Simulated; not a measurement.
**ZrGa2Se2: one candidate of a structure search**

Aim: relax a trial structure of ZrGa2Se2 and see where it ends.

Program: an electronic-structure code. Level of theory: DFT PBE, scalar-relativistic, plane waves, PAW. These are calculated values, not measurements.

### 1 Starting point

It takes space group Cmmm (No. 65, orthorhombic). The conventional cell has a = 5.886 Å, b = 6.635 Å, c = 6.882 Å, α = 90.00°, β = 90.00°, γ = 90.00°. Around Zr (site symmetry mmm) lie 2 Ga at 2.27 Å. Around Ga (site symmetry mm2) lie 1 Zr at 2.27 Å and 1 Ga at 2.35 Å and 4 Se at 2.51 Å. Se (site symmetry 2/m) is surrounded by 4 Ga at 2.51 Å.

Coordinates:

```cif
data_structure
_symmetry_space_group_name_H-M 'Cmmm'
_symmetry_Int_Tables_number 65
_cell_length_a 5.8861
_cell_length_b 6.6348
_cell_length_c 6.8820
_cell_angle_alpha 90.000
_cell_angle_beta 90.000
_cell_angle_gamma 90.000
_cell_volume 268.76
loop_
_atom_site_label
_atom_site_type_symbol
_atom_site_symmetry_multiplicity
_atom_site_Wyckoff_symbol
_atom_site_fract_x
_atom_site_fract_y
_atom_site_fract_z
_atom_site_occupancy
Zr1 Zr 2 d 0.00000 0.00000 0.50000 1
Ga1 Ga 4 k 0.00000 0.00000 0.82942 1
Se1 Se 4 e 0.25000 0.25000 0.00000 1
```

Recipe of the guess: random cell by space group and Wyckoff sites (Cmmm, No. 65). The dimensions are guesses.

### 2 A first look at the guess

Contents of input.yaml:

```yaml
crystal:
  lattice:
    - [2.94304341, -3.31741018, 0.0]
    - [2.94304341, 3.31741018, 0.0]
    - [0.0, 0.0, 6.88200404]
  atoms:
    - { symbol: Zr, position: [0.0, 0.0, 0.5] }
    - { symbol: Ga, position: [0.0, 0.0, 0.82941991] }
    - { symbol: Ga, position: [0.0, 0.0, 0.17058009] }
    - { symbol: Se, position: [0.0, 0.5, 0.0] }
    - { symbol: Se, position: [0.5, 0.0, 0.0] }
basis:
  ecutwfc: 420
kpoints:
  mp_grid: { grid: [4, 4, 4] }
hamiltonian:
  xc: pbe
scf:
  occupations: { method: gaussian, width: 0.1 }
  lower_state_search: "off"
output:
  forces: true
  stress: true
  eigenvalues: true
```

The run is started by

```console
$ dft run input.yaml --threads 1 --pin off --max-ram 2560MiB --backend cpu --events-out ev --progress --plain --runs-dir out
```

The program printed, cut to the lines that bear on the results:

```text
Warning: RAYON_NUM_THREADS=1 ignored (pool sized by the plan → 1); use --threads N
[...]
Pseudopotentials: kind: paw
Pseudopotential: Zr, paw, valence charge 12, recommended cutoff 420 eV (normal), Zr.paw
Pseudopotential: Ga, paw, valence charge 13, recommended cutoff 420 eV (normal), Ga.paw
Pseudopotential: Se, paw, valence charge 16, recommended cutoff 420 eV (normal), Se.paw
Functional definition: PBE
[...]
Crystal: 5 atoms, lattice volume = 134.382 Å³
Basis set: ecut = 420 eV, 2641 PW (Γ), exchange–correlation on 60×60×96 points (8 copies of the dense FFT grid, shifted against one another)
Bands: 42, of which v1, the nominal top of the filled ones, is band 35 counted from 1 (34 counted from 0)
[...]
SCF converged after 9 iterations
Free energy (F): -22680.680982 eV
[...]
E sigma→0 (E₀):  -22680.661336 eV
Entropy (-TS):   -0.039292 eV (-7.858 meV/atom)
Fermi energy:    7.729393 eV
[...]
--- Forces (eV/Å), atoms counted from 1 ---
  atom   1  Zr    -0.00000000     0.00000000     0.00000000
  atom   2  Ga     0.00000000     0.00000000     1.18422962
  atom   3  Ga     0.00000000     0.00000000    -1.18422962
  atom   4  Se     0.00000000     0.00000000     0.00000000
  atom   5  Se     0.00000000     0.00000000     0.00000000
[...]
--- Stress (GPa, compression-positive) ---
        7.298647       0.000000       0.000000
        0.000000      11.354750       0.000000
        0.000000       0.000000      39.370533
  P = ⅓ Tr σ = 19.3413 GPa (193.413 kbar)
--- Band table (eV; the first three rows and the last of 21) ---
[...]
```

Run time: 7.7 s. Hardware: 1 thread of Intel Xeon Platinum 8375C at 2.90GHz (Ice Lake), shared host; peak memory 0.5 GiB.

From the probe: pressure 19.3 GPa, largest force 1.18 eV/Å, gap on this mesh none (metal). A cheap, loose relaxation comes first.

(Part 1 of 4 ends here.)
